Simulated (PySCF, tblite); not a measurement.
# C₅H₁₄O₂Si: Lewis adducts

What do calculations give for the Lewis adducts of C₅H₁₄O₂Si (`CCO[SiH](C)OCC`)?

Computed with tblite 0.8.0 and PySCF 2.14.0 and routines of our own; the level stands in each step. Atoms count from 0.

## Step 1: The system as given

22 atoms, charge 0, multiplicity 1; geometry from: start built from the parent or by distance geometry.

## Step 2: Optimising the geometry with GFN2-xTB

The job: settings as JSON, then the geometry in Å.

```
{"job": {"kind": "relax", "xc": "GFN2-xTB", "basis": "xTB"}, "charge": 0, "multiplicity": 1}
C      3.270900    -0.257700     1.680800
C      2.027600    -0.521600     0.797800
O      1.534000     0.707800     0.375700
Si     0.201000     0.720300    -0.673000
C     -0.376000     2.414000    -1.052100
O     -1.012900    -0.232600     0.008300
C     -2.065500    -0.668700    -0.827600
C     -2.997800    -1.506500     0.029900
H      4.024200     0.287300     1.116600
H      2.974300     0.373500     2.546700
H      3.684500    -1.187300     2.049300
H      1.281300    -1.075100     1.415100
H      2.326100    -1.150400    -0.015300
H      0.635300     0.038400    -1.915500
H     -1.211400     2.412000    -1.774200
H     -0.719700     2.945900    -0.145500
H      0.435100     3.012400    -1.508200
H     -1.681900    -1.295400    -1.646000
H     -2.616900     0.187600    -1.219000
H     -3.837500    -1.878000    -0.567000
H     -2.489000    -2.360900     0.459700
H     -3.406400    -0.926100     0.862000
```

The run is started by

```bash
$ OMP_NUM_THREADS=1 python redox_run.py task.json out
```

The driver reads the jobs from task.json and runs them one after another.

Standard output:

```text
step      E/eV     max force
  0    -756.06564    2.717
  1    -756.29525    0.900
  2    -756.32432    0.518
  3    -756.34335    0.410
  4    -756.35133    0.216
  5    -756.35599    0.226
  6    -756.36133    0.176
  7    -756.36612    0.176
  8    -756.36965    0.144
  9    -756.37247    0.121
 10    -756.37545    0.126
 11    -756.37900    0.160
 12    -756.38299    0.153
 13    -756.38707    0.166
 14    -756.39125    0.197
 15    -756.39581    0.212
 16    -756.40074    0.209
 17    -756.40570    0.171
 18    -756.41048    0.154
 19    -756.41488    0.156
 20    -756.41877    0.161
 21    -756.42223    0.136
 22    -756.42523    0.120
 23    -756.42760    0.118
 24    -756.42927    0.080
 25    -756.43047    0.071
 26    -756.43138    0.061
 27    -756.43208    0.063
 28    -756.43265    0.063
 29    -756.43320    0.057
 30    -756.43380    0.055
 31    -756.43441    0.062
 32    -756.43496    0.044
 33    -756.43545    0.048
 34    -756.43600    0.052
 35    -756.43664    0.066
 36    -756.43726    0.063
 37    -756.43777    0.049
 38    -756.43817    0.048
 39    -756.43858    0.051
 40    -756.43901    0.053
 41    -756.43939    0.040
 42    -756.43970    0.038
 43    -756.43997    0.044
 44    -756.44026    0.042
 45    -756.44054    0.041
 46    -756.44081    0.034
 47    -756.44108    0.042
 48    -756.44140    0.053
 49    -756.44175    0.050
 50    -756.44204    0.037
 51    -756.44225    0.028
 52    -756.44242    0.036
 53    -756.44263    0.040
 54    -756.44288    0.035
 55    -756.44316    0.040
 56    -756.44339    0.032
 57    -756.44356    0.025
 58    -756.44367    0.020
 59    -756.44375    0.020
 60    -756.44384    0.022
 61    -756.44396    0.030
 62    -756.44410    0.028
 63    -756.44424    0.027
 64    -756.44435    0.023
 65    -756.44448    0.028
 66    -756.44465    0.030
 67    -756.44483    0.023
 68    -756.44496    0.022
 69    -756.44504    0.017
 70    -756.44511    0.019
 71    -756.44519    0.021
 72    -756.44532    0.026
 73    -756.44547    0.031
 74    -756.44564    0.032
 75    -756.44584    0.034
 76    -756.44605    0.030
 77    -756.44624    0.025
 78    -756.44639    0.028
 79    -756.44651    0.025
 80    -756.44661    0.024
 81    -756.44668    0.021
 82    -756.44674    0.020
 83    -756.44679    0.018
 84    -756.44684    0.018
 85    -756.44687    0.013
 86    -756.44689    0.012
 87    -756.44692    0.011
 88    -756.44695    0.016
 89    -756.44699    0.018
 90    -756.44705    0.019
 91    -756.44711    0.020
 92    -756.44720    0.023
 93    -756.44732    0.030
 94    -756.44744    0.032
 95    -756.44754    0.019
 96    -756.44762    0.020
 97    -756.44773    0.029
 98    -756.44788    0.033
 99    -756.44803    0.032
100    -756.44812    0.017
101    -756.44817    0.017
102    -756.44822    0.017
103    -756.44827    0.019
104    -756.44831    0.012
105    -756.44833    0.009
```

The steps of the relaxation: (not every step is listed)

| step | energy from step 0 (eV) | largest force (eV/Å) |
| --- | --- | --- |
| 0 | 0.0000 | 2.7169 |
| 1 | -0.2296 | 0.9000 |
| 2 | -0.2587 | 0.5179 |
| 3 | -0.2777 | 0.4101 |
| 4 | -0.2857 | 0.2160 |
| 5 | -0.2903 | 0.2258 |
| 6 | -0.2957 | 0.1764 |
| 7 | -0.3005 | 0.1762 |
| 8 | -0.3040 | 0.1435 |
| 17 | -0.3401 | 0.1709 |
| 26 | -0.3657 | 0.0608 |
| 35 | -0.3710 | 0.0665 |
| 44 | -0.3746 | 0.0417 |
| 53 | -0.3770 | 0.0398 |
| 62 | -0.3785 | 0.0284 |
| 71 | -0.3795 | 0.0206 |
| 80 | -0.3810 | 0.0242 |
| 89 | -0.3813 | 0.0182 |
| 98 | -0.3822 | 0.0332 |
| 100 | -0.3825 | 0.0168 |
| 101 | -0.3825 | 0.0171 |
| 102 | -0.3826 | 0.0165 |
| 103 | -0.3826 | 0.0192 |
| 104 | -0.3827 | 0.0117 |
| 105 | -0.3827 | 0.0093 |

Distances of close pairs at the start and the end, largest changes first:

| bond | before (Å) | after (Å) | change (Å) |
| --- | --- | --- | --- |
| O2–Si3 | 1.696 | 1.613 | -0.083 |
| Si3–C4 | 1.829 | 1.892 | +0.063 |
| Si3–O5 | 1.687 | 1.628 | -0.059 |
| C0–C1 | 1.548 | 1.521 | -0.026 |
| C1–H12 | 1.070 | 1.096 | +0.026 |
| C0–H9 | 1.112 | 1.087 | -0.025 |
| C4–H16 | 1.106 | 1.084 | -0.023 |
| C1–H11 | 1.116 | 1.096 | -0.020 |

The next job starts from the end point, and lists it.

## Step 3: Infrared spectrum with GFN2-xTB

The job: settings as JSON, then the geometry in Å.

```
{"job": {"kind": "ir", "xc": "GFN2-xTB", "basis": "xTB"}, "charge": 0, "multiplicity": 1}
C      3.190891    -0.085226     1.744349
C      2.092680    -0.581477     0.815997
O      1.437541     0.516437     0.238567
Si     0.271413     0.530394    -0.875546
C     -0.285451     2.335857    -0.976193
O     -0.901533    -0.470475    -0.352743
C     -2.179069    -0.679507    -0.889942
C     -3.022483    -1.475289     0.095034
H      3.917353     0.495108     1.181637
H      2.764122     0.551032     2.514765
H      3.692017    -0.927926     2.213191
H      1.364733    -1.184164     1.370233
H      2.519801    -1.209558     0.025318
H      0.756012     0.042634    -2.176448
H     -1.078995     2.443952    -1.709595
H     -0.665635     2.689564    -0.022128
H      0.524070     2.992751    -1.271712
H     -2.086197    -1.224350    -1.837538
H     -2.654235     0.285922    -1.101235
H     -4.009517    -1.656251    -0.321700
H     -2.544285    -2.427552     0.308656
H     -3.124054    -0.923105     1.025333
```

Standard output:

```text
mode    cm-1     km/mol
  1      10.4      0.03
  2      17.6      0.39
  3      55.5      1.41
  4      75.6      2.54
  5      92.6      1.18
  6     105.9      0.73
  7     122.4      0.08
  8     199.9      1.68
  9     210.9      0.10
 10     232.2      3.43
 11     269.0     14.91
 12     279.6     26.31
 13     358.0      7.06
 14     388.0      6.80
 15     670.2     67.20
 16     707.3     80.26
 17     728.1     87.83
 18     772.1      3.36
 19     799.3    100.71
 20     825.7      1.16
 21     827.5      3.55
 22     834.4    177.36
 23     860.4    164.73
 24     996.5     57.03
 25    1012.2    104.50
 26    1096.6     24.45
 27    1097.0     38.87
 28    1140.5    117.31
 29    1145.9    106.37
 30    1147.8    210.24
 31    1162.4    151.95
 32    1259.5      0.52
 33    1264.9      0.47
 34    1340.3      9.53
 35    1345.4      9.85
 36    1379.3     18.72
 37    1397.1      6.96
 38    1398.8     10.18
 39    1476.0      2.76
 40    1476.8      3.09
 41    1486.2      0.53
 42    1488.0      0.95
 43    1491.1      1.07
 44    1495.2      2.68
 45    1495.9      3.19
 46    1497.9      0.31
 47    2175.7    301.52
 48    2887.3     52.98
 49    2894.6     61.01
 50    2913.4     56.23
 51    2922.3     52.70
 52    3037.1     28.66
 53    3041.6     34.85
 54    3042.6     31.12
 55    3044.2     30.32
 56    3046.2     28.12
 57    3046.9     30.13
 58    3050.8     24.08
 59    3051.7     24.13
 60    3069.7     22.40
ZPE 483.039  H(298)-E 518.905  G(298)-E 381.180 kJ/mol  S 461.93 J/(mol K)
```

The strongest bands and the atoms that carry them (share of the mass-weighted mode):

| cm⁻¹ | km/mol | atoms |
| --- | --- | --- |
| 834 | 177.4 | H16 23 %, H15 22 %, C4 15 %, Si3 14 % |
| 860 | 164.7 | H14 27 %, Si3 17 %, H16 12 %, C4 12 % |
| 1012 | 104.5 | H10 22 %, C0 19 %, O2 19 %, Si3 11 % |
| 1140 | 117.3 | C1 23 %, H12 18 %, H11 13 %, H9 11 % |
| 1146 | 106.4 | C6 23 %, H18 15 %, H20 10 % |
| 1148 | 210.2 | C6 21 %, O5 15 %, H17 10 % |
| 1162 | 151.9 | O2 30 %, C1 22 %, O5 17 %, C6 15 % |
| 2176 | 301.5 | H13 97 % |

## Step 4: Relaxing the molecule at PBE0-D3(BJ)/ma-def2-SVP

Settings changed since step 3:

```diff
@@ -1,2 +1,2 @@
-{"job": {"kind": "ir", "xc": "GFN2-xTB", "basis": "xTB"}, "charge": 0, "multiplicity": 1}
+{"job": {"xc": "PBE0", "basis": "ma-def2-SVP", "d3": "d3bj", "grid": 1, "kind": "geom"}, "charge": 0, "multiplicity": 1}
 C      3.190891    -0.085226     1.744349
```

Standard output:

```text
step   0  E = -638.13075538  max force = 0.032662
step   1  E = -638.13560822  max force = 0.003379
step   2  E = -638.13597383  max force = 0.002009
step   3  E = -638.13611278  max force = 0.000760
step   4  E = -638.13621504  max force = 0.000881
step   5  E = -638.13625002  max force = 0.000340
step   6  E = -638.13628578  max force = 0.000210
step   7  E = -638.13630365  max force = 0.000384
step   8  E = -638.13631952  max force = 0.000281
step   9  E = -638.13632262  max force = 0.000167
optimisation converged
```

Wall time 3.7 min (1 thread of Arm Neoverse V2, shared host); peak memory 0.97 GiB.

Step by step:

| step | energy from step 0 (eV) | largest force component (eV/Å) |
| --- | --- | --- |
| 0 | 0.0000 | 1.6795 |
| 1 | -0.1321 | 0.1738 |
| 2 | -0.1420 | 0.1033 |
| 3 | -0.1458 | 0.0391 |
| 4 | -0.1486 | 0.0453 |
| 5 | -0.1495 | 0.0175 |
| 6 | -0.1505 | 0.0108 |
| 7 | -0.1510 | 0.0197 |
| 8 | -0.1514 | 0.0144 |
| 9 | -0.1515 | 0.0086 |

Distances of close pairs at the start and the end, largest changes first:

| bond | before (Å) | after (Å) | change (Å) |
| --- | --- | --- | --- |
| O2–Si3 | 1.613 | 1.659 | +0.046 |
| Si3–O5 | 1.628 | 1.669 | +0.041 |
| Si3–C4 | 1.892 | 1.855 | -0.037 |
| Si3–H13 | 1.471 | 1.500 | +0.028 |
| C4–H16 | 1.084 | 1.101 | +0.017 |
| C4–H14 | 1.086 | 1.101 | +0.015 |
| C7–H19 | 1.087 | 1.101 | +0.014 |
| C4–H15 | 1.086 | 1.101 | +0.014 |

Final coordinates:

```xyz
22

C     3.0804   -0.4128    1.7496
C     1.9395   -0.6363    0.7851
O     1.4614    0.6074    0.3218
Si    0.2096    0.7952   -0.7501
C    -0.1158    2.6157   -0.8989
O    -1.0929   -0.0435   -0.1281
C    -2.1937   -0.5321   -0.8539
C    -2.8790   -1.6303   -0.0734
H     3.9068    0.1227    1.2589
H     2.7463    0.1878    2.6088
H     3.4633   -1.3742    2.1256
H     1.1209   -1.1899    1.2801
H     2.2789   -1.2547   -0.0688
H     0.5393    0.1651   -2.0707
H    -0.9801    2.8061   -1.5544
H    -0.3307    3.0434    0.0922
H     0.7568    3.1377   -1.3206
H    -1.8676   -0.9163   -1.8408
H    -2.9089    0.2896   -1.0519
H    -3.7511   -2.0136   -0.6256
H    -2.1874   -2.4668    0.1074
H    -3.2228   -1.2545    0.9017
```

| at the end point | value |
| --- | --- |
| point group (found at 0.08 Å tolerance) | C1 |
| rotational constants (GHz, main isotopes) | 2.089, 0.948, 0.692 |
| dipole moment (D) | 1.27 |

## Step 5: Geometry optimisation with GFN2-xTB

This step treats C2H6O, `COC`.

The job: settings as JSON, then the geometry in Å.

```
{"job": {"kind": "relax", "xc": "GFN2-xTB", "basis": "xTB"}, "charge": 0, "multiplicity": 1}
O      0.089300    -0.192800    -0.814700
C      1.105200    -0.199700     0.085000
C     -1.078200     0.181400    -0.123000
H      2.090200    -0.480800    -0.352200
H      1.198000     0.834900     0.499000
H      0.855800    -0.918900     0.922100
H     -1.333000    -0.530800     0.681600
H     -1.898200     0.138300    -0.872400
H     -1.002100     1.180300     0.351400
```

Standard output:

```text
step      E/eV     max force
  0    -309.71701    2.130
  1    -309.80005    0.517
  2    -309.81837    0.433
  3    -309.84221    0.448
  4    -309.85748    0.458
  5    -309.87062    0.275
  6    -309.87541    0.179
  7    -309.87903    0.172
  8    -309.88254    0.221
  9    -309.88686    0.237
 10    -309.89040    0.165
 11    -309.89274    0.124
 12    -309.89439    0.133
 13    -309.89598    0.127
 14    -309.89702    0.078
 15    -309.89734    0.036
 16    -309.89741    0.016
 17    -309.89743    0.016
 18    -309.89744    0.009
```

Along the way:

| step | energy from step 0 (eV) | largest force (eV/Å) |
| --- | --- | --- |
| 0 | 0.0000 | 2.1305 |
| 1 | -0.0830 | 0.5167 |
| 2 | -0.1014 | 0.4328 |
| 3 | -0.1252 | 0.4478 |
| 4 | -0.1405 | 0.4583 |
| 5 | -0.1536 | 0.2746 |
| 6 | -0.1584 | 0.1791 |
| 7 | -0.1620 | 0.1724 |
| 8 | -0.1655 | 0.2209 |
| 9 | -0.1698 | 0.2375 |
| 10 | -0.1734 | 0.1652 |
| 11 | -0.1757 | 0.1240 |
| 12 | -0.1774 | 0.1334 |
| 13 | -0.1790 | 0.1270 |
| 14 | -0.1800 | 0.0780 |
| 15 | -0.1803 | 0.0357 |
| 16 | -0.1804 | 0.0159 |
| 17 | -0.1804 | 0.0162 |
| 18 | -0.1804 | 0.0086 |

Distances of close pairs at the start and the end, largest changes first:

| bond | before (Å) | after (Å) | change (Å) |
| --- | --- | --- | --- |
| O0–C1 | 1.357 | 1.404 | +0.047 |
| C1–H5 | 1.131 | 1.098 | -0.034 |
| C1–H3 | 1.114 | 1.088 | -0.026 |
| C2–H7 | 1.112 | 1.088 | -0.024 |
| C1–H4 | 1.118 | 1.098 | -0.020 |
| C2–H8 | 1.108 | 1.098 | -0.011 |
| C2–H6 | 1.104 | 1.098 | -0.007 |
| O0–C2 | 1.408 | 1.404 | -0.004 |

The next job starts from the end point, and lists it.

## Step 6: Harmonic vibrations with GFN2-xTB

The job: settings as JSON, then the geometry in Å.

```
{"job": {"kind": "ir", "xc": "GFN2-xTB", "basis": "xTB"}, "charge": 0, "multiplicity": 1}
O      0.068176    -0.184609    -0.753435
C      1.153124    -0.191823     0.137147
C     -1.140352     0.175222    -0.137004
H      2.027479    -0.491169    -0.436924
H      1.321659     0.803670     0.568131
H      0.992264    -0.904872     0.956100
H     -1.406854    -0.531354     0.659788
H     -1.904926     0.153571    -0.910716
H     -1.083446     1.183350     0.293792
```

Standard output:

```text
mode    cm-1     km/mol
  1     211.1      0.00
  2     248.6      7.86
  3     413.5      3.36
  4     958.5     39.16
  5    1078.5     10.34
  6    1122.6      0.00
  7    1130.3     70.10
  8    1152.6     10.58
  9    1227.0     11.09
 10    1406.2      1.96
 11    1410.6      0.34
 12    1468.3      0.00
 13    1473.1     10.48
 14    1488.2      6.74
 15    1495.3      0.66
 16    2887.6    127.80
 17    2888.7      2.31
 18    2909.5     25.02
 19    2915.8     82.68
 20    3031.6     10.38
 21    3031.8     30.43
ZPE 203.062  H(298)-E 216.955  G(298)-E 138.065 kJ/mol  S 264.60 J/(mol K)
```

The strongest bands and the atoms that carry them (share of the mass-weighted mode):

| cm⁻¹ | km/mol | atoms |
| --- | --- | --- |
| 958 | 39.2 | C1 28 %, C2 28 %, O0 20 %, H3 12 % |
| 1130 | 70.1 | O0 53 %, C2 19 %, C1 19 % |
| 1153 | 10.6 | H6 17 %, H8 17 %, H4 17 %, H5 17 % |
| 1227 | 11.1 | O0 22 %, H7 15 %, H3 15 %, C2 13 % |
| 2888 | 127.8 | H6 29 %, H8 29 %, H4 17 %, H5 16 % |
| 2910 | 25.0 | H8 25 %, H6 25 %, H5 23 %, H4 22 % |
| 2916 | 82.7 | H5 26 %, H4 25 %, H8 23 %, H6 23 % |
| 3032 | 30.4 | H3 61 %, H7 33 % |

## Step 7: Relaxing the molecule at PBE0-D3(BJ)/ma-def2-SVP

This step treats C₂H₆O, `COC`.

Settings changed since step 6:

```diff
@@ -1,2 +1,2 @@
-{"job": {"kind": "ir", "xc": "GFN2-xTB", "basis": "xTB"}, "charge": 0, "multiplicity": 1}
+{"job": {"xc": "PBE0", "basis": "ma-def2-SVP", "d3": "d3bj", "grid": 1, "kind": "geom"}, "charge": 0, "multiplicity": 1}
 O      0.068176    -0.184609    -0.753435
```

Standard output:

```text
step   0  E = -154.73577453  max force = 0.012196
step   1  E = -154.73637255  max force = 0.002150
step   2  E = -154.73639041  max force = 0.000103
step   3  E = -154.73639499  max force = 0.000267
optimisation converged
```

It took 5.2 s on 1 thread of Arm Neoverse V2, shared host.

Relaxation path:

| step | energy from step 0 (eV) | largest force component (eV/Å) |
| --- | --- | --- |
| 0 | 0.0000 | 0.6271 |
| 1 | -0.0163 | 0.1106 |
| 2 | -0.0168 | 0.0053 |
| 3 | -0.0169 | 0.0137 |

Distances of close pairs at the start and the end, largest changes first:

| bond | before (Å) | after (Å) | change (Å) |
| --- | --- | --- | --- |
| C1–H3 | 1.088 | 1.099 | +0.011 |
| C2–H7 | 1.088 | 1.099 | +0.011 |
| C1–H5 | 1.098 | 1.108 | +0.011 |
| C2–H6 | 1.098 | 1.108 | +0.011 |
| C2–H8 | 1.098 | 1.108 | +0.011 |
| C1–H4 | 1.098 | 1.108 | +0.010 |
| O0–C1 | 1.404 | 1.394 | -0.010 |
| O0–C2 | 1.404 | 1.394 | -0.009 |

The end geometry:

| atom | x (Å) | y (Å) | z (Å) |
| --- | --- | --- | --- |
| O0 | 0.0862 | -0.1811 | -0.7482 |
| C1 | 1.1470 | -0.1973 | 0.1562 |
| C2 | -1.1304 | 0.1773 | -0.1691 |
| H3 | 2.0527 | -0.4921 | -0.3915 |
| H4 | 1.3165 | 0.7998 | 0.6094 |
| H5 | 0.9776 | -0.9231 | 0.9764 |
| H6 | -1.4277 | -0.5280 | 0.6325 |
| H7 | -1.8983 | 0.1587 | -0.9546 |
| H8 | -1.0946 | 1.1960 | 0.2662 |

| at the end point | value |
| --- | --- |
| point group (found at 0.08 Å tolerance) | C2v |
| rotational constants (GHz, main isotopes) | 40.050, 10.067, 8.971 |
| dipole moment (D) | 1.42 |

(Continued in part 2 of 4.)
